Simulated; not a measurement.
# Al2Te3: a trial structure relaxed

Aim: relax Al2Te3 from this start, Ga3Ni2 type (P-3m1, No. 164), and see where it ends.

Method: DFT r2SCAN, scalar-relativistic, plane waves, PAW.

### Step 1. The starting structure

Symmetry: P-3m1, No. 164, trigonal system. Conventional cell: a = 5.356 Å, b = 5.356 Å, c = 6.466 Å, α = 90.00°, β = 90.00°, γ = 120.00°. Around Al (site symmetry 3m) lie 8 Te at 3.15 to 3.45 Å and 3 Al at 3.57 Å. Te (site symmetry -3m) has 6 Al at 3.22 Å as nearest neighbours. Te (site symmetry 3m) has 5 Al at 3.15 to 3.45 Å as nearest neighbours.

As a file:

```xyz
5
Lattice="5.3556 0.0000 0.0000 -2.6778 4.6381 0.0000 0.0000 0.0000 6.4664" Properties=species:S:1:pos:R:3 pbc="T T T"
Al    0.0000    3.0921    0.8924
Al    2.6778    1.5460    5.5741
Te    0.0000    0.0000    0.0000
Te    0.0000    3.0921    4.0415
Te    2.6778    1.5460    2.4249
```

### Step 2. A first look at the start

Input file input.yaml:

```yaml
crystal:
  lattice:
    - [5.3556410497, 0.0, 0.0]
    - [-2.6778205248, 4.6381212025, 0.0]
    - [0.0, 0.0, 6.4664426696]
  atoms:
    - { symbol: Al, position: [0.3333333333, 0.6666666667, 0.138] }
    - { symbol: Al, position: [0.6666666667, 0.3333333333, 0.862] }
    - { symbol: Te, position: [0.0, 0.0, 0.0] }
    - { symbol: Te, position: [0.3333333333, 0.6666666667, 0.625] }
    - { symbol: Te, position: [0.6666666667, 0.3333333333, 0.375] }
basis:
  ecutwfc: 500
kpoints:
  mp_grid: { grid: [6, 6, 4] }
hamiltonian:
  xc: r2scan
scf:
  occupations: { method: gaussian, width: 0.1 }
  lower_state_search: "off"
output:
  forces: true
  stress: true
  eigenvalues: true
```

The program printed (excerpt; [...] marks lines left out):

```text
[...]
SCF converged after 7 iterations
Free energy (F): -22063.185547 eV
[...]
E sigma→0 (E₀):  -22063.171138 eV
Entropy (-TS):   -0.028817 eV (-5.763 meV/atom)
Fermi energy:    6.303903 eV
[...]
--- Forces (eV/Å), atoms counted from 1 ---
  atom   1  Al     0.00000000    -0.00000000     0.32507855
  atom   2  Al    -0.00000000     0.00000000    -0.32507855
  atom   3  Te     0.00000000    -0.00000000     0.00000000
  atom   4  Te     0.00000000     0.00000000    -0.02611191
  atom   5  Te    -0.00000000    -0.00000000     0.02611191
[...]
--- Stress (GPa, compression-positive) ---
       -5.370953      -0.000000       0.000000
       -0.000000      -5.370953       0.000000
        0.000000       0.000000      -5.433762
  P = ⅓ Tr σ = -5.3919 GPa (-53.919 kbar)
--- Band table (eV; the first three rows and the last of 24) ---
[...]
```

Wall time 8.7 s (1 thread of an x86-64 CPU, shared host); peak memory 0.82 GiB.

From the probe: pressure -5.4 GPa, largest force 0.33 eV/Å, gap on this mesh none (metal). Stress or forces are large, so a loose relaxation on a coarse mesh comes first.

### Step 3. Coarse relaxation

input.yaml: that of step 2 with these lines changed.

```diff
@@ -24 +24,6 @@
   eigenvalues: true
+relax:
+  adjacent_minimum: "off"
+  f_tol: 0.04
+  max_steps: 70
+  cell: { stress_tol: 0.4 }
```

The program printed:

```text
Warning: RAYON_NUM_THREADS=1 ignored (pool sized by the plan → 1); use --threads N
Engine: dft, x86_64-unknown-linux-gnu
Pseudopotentials: kind: paw
Pseudopotential: Al, paw, valence charge 3, recommended cutoff 500 eV (meta_gga), Al.paw
Pseudopotential: Te, paw, valence charge 16, recommended cutoff 500 eV (meta_gga), Te.paw
Functional definition: r2SCAN
  parameter k0 = 0.174
  parameter k1 = 0.065
  parameter a1 = 4.9479
  exchange = r2scan_x(k0 = k0, k1 = k1, a1 = a1)
  correlation = r2scan_c
Crystal: 5 atoms, lattice volume = 160.627 Å³
Basis set: ecut = 500 eV, 4079 PW (Γ), exchange–correlation on 160×160×192 points (64 copies of the dense FFT grid, shifted against one another)
Bands: 33, of which v1, the nominal top of the filled ones, is band 27 counted from 1 (26 counted from 0)
Symmetry: 12 space group operations
Space group: P-3m1 (ITA 164), of the structure as read, at distance tolerance 5.4e-5 Å
k-points: 24 of 144
Non-local potential: Al, projectors of the file, l = 0: 2, l = 1: 2, l = 2: 1
Non-local potential: Te, projectors of the file, l = 0: 2, l = 1: 2, l = 2: 2, l = 3: 2
PAW form: soft (Blöchl's): semilocal exchange-correlation on the pseudo side does not see the compensation charge
PAW frozen core: Al, regenerated for the run's functional (the file was generated under x = pbe(κ = 0.804, μ = 0.2195149727645171), c = pbe(β = 0.06672455060314922))
PAW frozen core: Te, regenerated for the run's functional (the file was generated under x = pbe(κ = 0.804, μ = 0.2195149727645171), c = pbe(β = 0.06672455060314922))
PAW one-centre angular grid: Al, 302 points (default); XC on 160 Gauss nodes
PAW one-centre angular grid: Te, 590 points (default); XC on 160 Gauss nodes
Initial density: superposition of atomic densities (neutral atoms: chi_scale 0, normalization atom), corrected by the library's trained network
Initial wavefunctions: pseudopotential atomic-orbital guess
Functional: x = r2scan, c = r2scan; τ floored in thin density (d = 2e-4 eV/Å³)
SCF iter   1: F=-22063.043916 eV  HF=-22063.200288 eV  |F-HF|=1.56e-1  |Δ(HF+E_count)|=         —  Δρ=5.27e-3  dr2=2.12e-1  dr2_τ=9.80e-4  ethr=1.77e-3  ⟨swp⟩=7.2  Hψ=3594  notcnv=0
preconditioner: auto → LDOS  [metal: Δε(μ)=0.027 eV  Ē_g=7.232 eV  σ=0.100 eV  W_gap=0.15  n_scr=22 (ndim 8)  ℏωp=14.4 eV  f_vac=0.033  D(μ)=6.09/eV (n_scr^D=52)  β→1.0]
SCF iter   2: F=-22063.167986 eV  HF=-22063.187998 eV  |F-HF|=2.00e-2  |Δ(HF+E_count)|=   1.23e-2  Δρ=2.09e-3  dr2=2.70e-2  dr2_τ=1.56e-4  ethr=3.92e-4  ⟨swp⟩=2.2  Hψ=1342  notcnv=0  defer=19
SCF iter   3: F=-22063.182486 eV  HF=-22063.186346 eV  |F-HF|=3.86e-3  |Δ(HF+E_count)|=   1.65e-3  Δρ=1.14e-3  dr2=4.50e-3  dr2_τ=7.28e-5  ethr=5.00e-5  ⟨swp⟩=2.4  Hψ=1324  notcnv=0  defer=19
SCF iter   4: F=-22063.185333 eV  HF=-22063.185615 eV  |F-HF|=2.82e-4  |Δ(HF+E_count)|=   7.31e-4  Δρ=4.23e-4  dr2=3.67e-4  dr2_τ=1.26e-5  ethr=8.34e-6  ⟨swp⟩=2.0  Hψ=1427  notcnv=0  defer=19
SCF iter   5: F=-22063.185515 eV  HF=-22063.185517 eV  |F-HF|=2.82e-6  |Δ(HF+E_count)|=   9.73e-5  Δρ=7.37e-5  dr2=1.73e-5  dr2_τ=2.22e-7  ethr=6.79e-7  ⟨swp⟩=2.0  Hψ=1405  notcnv=0  defer=19
SCF iter   6: F=-22063.185546 eV  HF=-22063.185547 eV  |F-HF|=4.25e-7  |Δ(HF+E_count)|=   2.91e-5  Δρ=1.59e-5  dr2=1.03e-6  dr2_τ=5.36e-9  ethr=3.21e-8  ⟨swp⟩=2.0  Hψ=1017  notcnv=0  defer=19
SCF iter   7: F=-22063.185547 eV  HF=-22063.185547 eV  |F-HF|=1.25e-8  |Δ(HF+E_count)|=   1.43e-7  Δρ=4.14e-6  dr2=4.03e-8  dr2_τ=2.06e-10  ethr=1.85e-10  ⟨swp⟩=10.4  Hψ=3914  notcnv=0
SCF 1 converged in 7 iterations: F = -22063.185547 eV  dr2 = 4.03e-8
relax step   1: F+E_penalty+E_count = -22063.18554665 eV  Δ(F+E_penalty+E_count) = +0.000e0 eV  max|allowed force component| = 3.251e-1 eV/Å  Δτ_max = 0.0000 Å  P = -5.392 GPa  Ω = 160.627 Å³  (7 SCF iters, dr2 threshold 1.00e-7 eV, accepted)
[... from here on, the SCF cycles and remarks between the steps are left out ...]
relax step   2: F+E_penalty+E_count = -22063.77266267 eV  Δ(F+E_penalty+E_count) = -5.871e-1 eV  max|allowed force component| = 4.210e-1 eV/Å  Δτ_max = 0.0812 Å  P = -1.726 GPa  Ω = 138.987 Å³  energy of the carried Pulay correction = +1.610e-3 eV  (7 SCF iters, dr2 threshold 5.00e-7 eV, accepted)
relax step   3: F+E_penalty+E_count = -22064.09499003 eV  Δ(F+E_penalty+E_count) = -3.223e-1 eV  max|allowed force component| = 5.920e-1 eV/Å  Δτ_max = 0.1945 Å  P = +2.143 GPa  Ω = 127.515 Å³  energy of the carried Pulay correction = +2.562e-3 eV  (7 SCF iters, dr2 threshold 5.00e-7 eV, accepted)
relax step   4: F+E_penalty+E_count = -22064.35457181 eV  Δ(F+E_penalty+E_count) = -2.596e-1 eV  max|allowed force component| = 1.987e-1 eV/Å  Δτ_max = 0.1961 Å  P = +2.889 GPa  Ω = 126.964 Å³  energy of the carried Pulay correction = +2.609e-3 eV  (7 SCF iters, dr2 threshold 5.00e-7 eV, accepted)
relax step   5: F+E_penalty+E_count = -22064.46596735 eV  Δ(F+E_penalty+E_count) = -1.114e-1 eV  max|allowed force component| = 1.515e-1 eV/Å  Δτ_max = 0.1420 Å  P = -0.951 GPa  Ω = 137.963 Å³  energy of the carried Pulay correction = +1.692e-3 eV  (6 SCF iters, dr2 threshold 5.00e-7 eV, accepted)
relax step   6: F+E_penalty+E_count = -22064.56141951 eV  Δ(F+E_penalty+E_count) = -9.545e-2 eV  max|allowed force component| = 1.376e-1 eV/Å  Δτ_max = 0.1005 Å  P = +0.161 GPa  Ω = 134.876 Å³  energy of the carried Pulay correction = +1.942e-3 eV  (7 SCF iters, dr2 threshold 5.00e-7 eV, accepted)
relax step   7: F+E_penalty+E_count = -22064.62985849 eV  Δ(F+E_penalty+E_count) = -6.844e-2 eV  max|allowed force component| = 1.417e-1 eV/Å  Δτ_max = 0.0590 Å  P = +0.734 GPa  Ω = 134.809 Å³  energy of the carried Pulay correction = +1.948e-3 eV  (7 SCF iters, dr2 threshold 5.00e-7 eV, accepted)
relax step   8: F+E_penalty+E_count = -22064.82075426 eV  Δ(F+E_penalty+E_count) = -1.909e-1 eV  max|allowed force component| = 1.384e-1 eV/Å  Δτ_max = 0.0785 Å  P = +0.710 GPa  Ω = 135.970 Å³  energy of the carried Pulay correction = +1.853e-3 eV  (7 SCF iters, dr2 threshold 5.00e-7 eV, accepted)
relax step   9: F+E_penalty+E_count = -22065.09784934 eV  Δ(F+E_penalty+E_count) = -2.771e-1 eV  max|allowed force component| = 3.944e-1 eV/Å  Δτ_max = 0.0250 Å  P = +0.795 GPa  Ω = 135.937 Å³  energy of the carried Pulay correction = +1.856e-3 eV  (7 SCF iters, dr2 threshold 5.00e-7 eV, accepted)
relax step  10: F+E_penalty+E_count = -22065.53386166 eV  Δ(F+E_penalty+E_count) = -4.360e-1 eV  max|allowed force component| = 7.131e-1 eV/Å  Δτ_max = 0.0456 Å  P = +0.918 GPa  Ω = 134.814 Å³  energy of the carried Pulay correction = +1.948e-3 eV  (6 SCF iters, dr2 threshold 5.00e-7 eV, accepted)
relax step  11: F+E_penalty+E_count = -22066.19819578 eV  Δ(F+E_penalty+E_count) = -6.643e-1 eV  max|allowed force component| = 6.773e-1 eV/Å  Δτ_max = 0.1023 Å  P = +1.065 GPa  Ω = 132.678 Å³  energy of the carried Pulay correction = +2.124e-3 eV  (6 SCF iters, dr2 threshold 5.00e-7 eV, accepted)
relax step  12: F+E_penalty+E_count = -22066.72713908 eV  Δ(F+E_penalty+E_count) = -5.289e-1 eV  max|allowed force component| = 1.326e-1 eV/Å  Δτ_max = 0.0980 Å  P = +1.500 GPa  Ω = 130.364 Å³  energy of the carried Pulay correction = +2.318e-3 eV  (6 SCF iters, dr2 threshold 5.00e-7 eV, accepted)
relax step  13: F+E_penalty+E_count = -22066.95675739 eV  Δ(F+E_penalty+E_count) = -2.296e-1 eV  max|allowed force component| = 3.028e-1 eV/Å  Δτ_max = 0.0097 Å  P = +1.524 GPa  Ω = 129.461 Å³  energy of the carried Pulay correction = +2.395e-3 eV  (6 SCF iters, dr2 threshold 5.00e-7 eV, accepted)
relax step  14: F+E_penalty+E_count = -22066.92871512 eV  Δ(F+E_penalty+E_count) = +2.804e-2 eV  max|allowed force component| = 9.858e-1 eV/Å  Δτ_max = 0.1416 Å  P = +1.337 GPa  Ω = 130.001 Å³  energy of the carried Pulay correction = +2.349e-3 eV  (7 SCF iters, dr2 threshold 5.00e-7 eV, rejected (line search))
relax step  15: F+E_penalty+E_count = -22067.02819991 eV  Δ(F+E_penalty+E_count) = -7.144e-2 eV  max|allowed force component| = 2.072e-1 eV/Å  Δτ_max = 0.0374 Å  P = +0.986 GPa  Ω = 130.968 Å³  energy of the carried Pulay correction = +2.267e-3 eV  (9 SCF iters, accepted)
relax step  16: F+E_penalty+E_count = -22067.06013112 eV  Δ(F+E_penalty+E_count) = -3.193e-2 eV  max|allowed force component| = 1.107e-1 eV/Å  Δτ_max = 0.0289 Å  P = +0.466 GPa  Ω = 130.921 Å³  energy of the carried Pulay correction = +2.271e-3 eV  (5 SCF iters, dr2 threshold 5.00e-7 eV, accepted)
relax step  17: F+E_penalty+E_count = -22067.06453958 eV  Δ(F+E_penalty+E_count) = -4.408e-3 eV  max|allowed force component| = 1.245e-2 eV/Å  Δτ_max = 0.0093 Å  P = -0.059 GPa  Ω = 132.276 Å³  energy of the carried Pulay correction = +2.158e-3 eV  (5 SCF iters, dr2 threshold 5.00e-7 eV, accepted)
relax step  18: F+E_penalty+E_count = -22067.21733020 eV  Δ(F+E_penalty+E_count) = -1.528e-1 eV  max|allowed force component| = 2.242e-2 eV/Å  Δτ_max = 0.0000 Å  P = +1.360 GPa  Ω = 132.276 Å³  stress off target by 4.08e0 GPa  SCF on the basis re-selected at this cell (its energy is not comparable with the rows above)  (6 SCF iters)
relax step  19: F+E_penalty+E_count = -22067.31456162 eV  Δ(F+E_penalty+E_count) = -9.723e-2 eV  max|allowed force component| = 5.985e-2 eV/Å  Δτ_max = 0.0321 Å  P = +0.550 GPa  Ω = 135.883 Å³  energy of the carried Pulay correction = -3.580e-4 eV  (5 SCF iters, dr2 threshold 5.00e-7 eV, accepted)
relax step  20: F+E_penalty+E_count = -22067.36872778 eV  Δ(F+E_penalty+E_count) = -5.417e-2 eV  max|allowed force component| = 1.185e-1 eV/Å  Δτ_max = 0.0438 Å  P = +0.496 GPa  Ω = 138.627 Å³  energy of the carried Pulay correction = -6.318e-4 eV  (6 SCF iters, dr2 threshold 5.00e-7 eV, accepted)
relax step  21: F+E_penalty+E_count = -22067.38620367 eV  Δ(F+E_penalty+E_count) = -1.748e-2 eV  max|allowed force component| = 4.335e-2 eV/Å  Δτ_max = 0.0379 Å  P = +0.153 GPa  Ω = 141.442 Å³  energy of the carried Pulay correction = -8.992e-4 eV  (5 SCF iters, dr2 threshold 5.00e-7 eV, accepted)
relax step  22: F+E_penalty+E_count = -22067.39087236 eV  Δ(F+E_penalty+E_count) = -4.669e-3 eV  max|allowed force component| = 2.069e-2 eV/Å  Δτ_max = 0.0217 Å  P = +0.002 GPa  Ω = 143.289 Å³  energy of the carried Pulay correction = -1.070e-3 eV  (6 SCF iters, dr2 threshold 5.00e-7 eV, accepted)
relax step  23: F+E_penalty+E_count = -22067.39341250 eV  Δ(F+E_penalty+E_count) = -2.540e-3 eV  max|allowed force component| = 6.490e-2 eV/Å  Δτ_max = 0.0254 Å  P = -0.180 GPa  Ω = 145.852 Å³  energy of the carried Pulay correction = -1.316e-3 eV  (6 SCF iters, dr2 threshold 4.26e-7 eV, accepted)
relax step  24: F+E_penalty+E_count = -22067.39546937 eV  Δ(F+E_penalty+E_count) = -2.057e-3 eV  max|allowed force component| = 4.515e-2 eV/Å  Δτ_max = 0.0155 Å  P = +0.098 GPa  Ω = 145.931 Å³  energy of the carried Pulay correction = -1.319e-3 eV  (6 SCF iters, dr2 threshold 5.00e-7 eV, accepted)
relax step  25: F+E_penalty+E_count = -22067.39580990 eV  Δ(F+E_penalty+E_count) = -3.405e-4 eV  max|allowed force component| = 6.931e-4 eV/Å  Δτ_max = 0.0049 Å  P = -0.016 GPa  Ω = 145.901 Å³  energy of the carried Pulay correction = -1.317e-3 eV  (6 SCF iters, dr2 threshold 1.27e-7 eV, accepted)
relax step  26: F+E_penalty+E_count = -22067.39831641 eV  Δ(F+E_penalty+E_count) = -2.507e-3 eV  max|allowed force component| = 6.784e-4 eV/Å  Δτ_max = 0.0000 Å  P = -0.008 GPa  Ω = 145.901 Å³  stress off target by 1.44e-2 GPa  SCF on the basis re-selected at this cell (its energy is not comparable with the rows above)  (5 SCF iters)
basis re-selected at this cell: Δ(F+E_penalty+E_count) = -2.507e-3 eV, ΔP = +0.008 GPa vs the last step (what re-selecting the basis moved, of the pressure what is left beyond the Pulay correction that the steps carried, after the strain that the cell walked since its last selection, with what the two solves' SCF thresholds leave and, on support functions, any second-order correction that the steps lacked; it is no measure of the basis error at this ecutwfc). The dense FFT grid was sized anew with the basis: this SCF ran on 30×30×80 points, the steps before it on 30×30×72, so part of this shift can come from that change (see relax.cell in the input reference). This SCF's stress stands 1.44e-2 GPa from its target on what of the cell is left free (relax.cell.stress_tol is 4.00e-1 GPa) and its largest allowed force component is 6.78e-4 eV/Å (relax.f_tol is 4.00e-2 eV/Å): within both
SCF converged after 5 iterations
Free energy (F): -22067.398316 eV
Harris-Foulkes:  -22067.398316 eV  (|F-HF|=2.87e-10)
Internal energy: -22067.387401 eV  (E = F + TS)
E sigma→0 (E₀):  -22067.392858 eV
Entropy (-TS):   -0.010916 eV (-2.183 meV/atom)
Fermi energy:    6.771318 eV
--- Per-component energies (eV) ---
  E_band       = -856.562715
  E_kinetic    = 587.244755
  E_local      = -4482.383626  (includes V_loc(G=0)·N_el)
  E_nonlocal   = -912.023491
  E_hartree    = 2753.635436
  E_xc         = -418.691225
  E_vxc        = -396.812223  (∫ρ·V_xc dr)
  E_paw        = -15006.186212  (= ΣΔE_a)
  E_vpaw       = -1182.753416  (= ΣTr[D̂ρ^β])
  E_aug_tail   = -0.000115  (compensation charges beyond the density's cutoff)
  E_vtau       = 22.895685  (kinetic-family band-sum trace: ∫τ·v_τ [+ j·A + Jᵃ·Aᵃ] dr)
  E_ewald      = -4589.717272
  E_core_change = 0.734350  (= ΣΔE_core)
  E_smearing   = -0.010916  (= −TS)
  E_closure    = -0.000000  (closes the sum)
  Σ components = -22067.398316   (vs F -22067.398316, Δ=0.00e0)
--- Forces (eV/Å), atoms counted from 1 ---
  atom   1  Al     0.00000000     0.00000000    -0.00067837
  atom   2  Al    -0.00000000    -0.00000000     0.00067837
  atom   3  Te     0.00000000     0.00000000     0.00000000
  atom   4  Te     0.00000000     0.00000000     0.00009654
  atom   5  Te    -0.00000000    -0.00000000    -0.00009654
  max |Σ_I F_I| component: 2.89e-19 eV/Å
--- Stress (GPa, compression-positive) ---
       -0.014431      -0.000000       0.000000
       -0.000000      -0.014431       0.000000
        0.000000       0.000000       0.005770
  P = ⅓ Tr σ = -0.0077 GPa (-0.077 kbar)
--- Band table (eV; the first three rows and the last of 24) ---
  k-point 0: bands = ["-30.3338", "-30.3338", "-30.3166", "-30.3166", "-30.3080", "-30.0398", "-30.0398", "-30.0398", "-30.0398", "-30.0023", "-30.0023", "-30.0021", "-30.0021", "-29.9876", "-29.9874", "-5.9963", "-5.1880", "-4.4698", "1.3435", "3.2614", "6.3579", "6.3579", "6.4220", "6.4220", "6.5588", "6.5683", "6.5683", "9.1042", "10.3075", "10.5223", "10.6458", "10.6458", "11.9542"]
[... 3 lines left out ...]
--- Relaxed structure (24 steps of the walk, 23 accepted, 2 SCFs on fresh bases) ---
  F+E_penalty+E_count = -22067.39831641 eV   max|allowed force component| = 6.784e-4 eV/Å   (the final SCF, on the basis selected at the relaxed cell)
  cell:  # Å, volume = 145.9015 Å³
    - [4.0068755965113105, -2.1597523091668272e-11, 2.695532244857932e-33]
    - [-2.003437798236951, 3.4700560563935205, -6.366501365114972e-17]
    - [-4.784222262364378e-28, -8.876140636612101e-17, 10.493427590742412]
  atoms:
    - { symbol: Al, position: [0.3333333333333333, 0.6666666666666667, 0.18199894639897216] }
    - { symbol: Al, position: [0.6666666666666666, 0.3333333333333333, 0.8180010536010277] }
    - { symbol: Te, position: [-3.0496619198962394e-34, -4.122979665921299e-34, -7.578500374979154e-19] }
    - { symbol: Te, position: [0.3333333333333333, 0.6666666666666667, 0.687280254014904] }
    - { symbol: Te, position: [0.6666666666666666, 0.3333333333333333, 0.31271974598509633] }
```

Run time: 3.5 min. Hardware: 1 thread of an x86-64 CPU, shared host; peak memory 0.86 GiB.

Step by step:

| step | E - E(step 1) (eV/cell) | largest force component (eV/Å) | pressure (GPa) | volume (Å³) |
| --- | --- | --- | --- | --- |
| 1 | 0.0000 | 0.3251 | -5.39 | 160.63 |
| 2 | -0.5871 | 0.4210 | -1.73 | 138.99 |
| 3 | -0.9094 | 0.5920 | 2.14 | 127.51 |
| 4 | -1.1690 | 0.1987 | 2.89 | 126.96 |
| 5 | -1.2804 | 0.1515 | -0.95 | 137.96 |
| 6 | -1.3759 | 0.1376 | 0.16 | 134.88 |
| 7 | -1.4443 | 0.1417 | 0.73 | 134.81 |
| 8 | -1.6352 | 0.1384 | 0.71 | 135.97 |
| 9 | -1.9123 | 0.3944 | 0.79 | 135.94 |
| 10 | -2.3483 | 0.7131 | 0.92 | 134.81 |
| 11 | -3.0126 | 0.6773 | 1.06 | 132.68 |
| 12 | -3.5416 | 0.1326 | 1.50 | 130.36 |
| 13 | -3.7712 | 0.3028 | 1.52 | 129.46 |
| 14 | -3.7432 | 0.9858 | 1.34 | 130.00 |
| 15 | -3.8427 | 0.2072 | 0.99 | 130.97 |
| 16 | -3.8746 | 0.1107 | 0.47 | 130.92 |
| 17 | -3.8790 | 0.0124 | -0.06 | 132.28 |
| 18 | -4.0318 | 0.0224 | 1.36 | 132.28 |
| 19 | -4.1290 | 0.0598 | 0.55 | 135.88 |
| 20 | -4.1832 | 0.1185 | 0.50 | 138.63 |
| 21 | -4.2007 | 0.0433 | 0.15 | 141.44 |
| 22 | -4.2053 | 0.0207 | 0.00 | 143.29 |
| 23 | -4.2079 | 0.0649 | -0.18 | 145.85 |
| 24 | -4.2099 | 0.0452 | 0.10 | 145.93 |
| 25 | -4.2103 | 0.0007 | -0.02 | 145.90 |
| 26 | -4.2128 | 0.0007 | -0.01 | 145.90 |

Step 1 is the start. Steps 18, 26 each repeat the geometry before them on a plane-wave basis chosen anew, so the energy can jump there without any move. The walk judges its steps with a correction for the finite basis (Pulay term) that this column leaves out, so accepted steps can climb here and lower ones be refused.

|  | before | after | change |
| --- | --- | --- | --- |
| a (Å) | 5.356 | 4.007 | -25.2 % |
| b (Å) | 5.356 | 4.007 | -25.2 % |
| c (Å) | 6.466 | 10.493 | +62.3 % |
| volume (Å³/atom) | 32.13 | 29.18 | -9.2 % |
| shortest distance (Å) | 3.149 | 2.689 | -14.6 % |
| space group (0.01 Å) | P-3m1 | P-3m1 | same |

Forces and stress were held to the start's 12 operations: a distortion of lower symmetry was not tested.

[end of part 1 of 2]
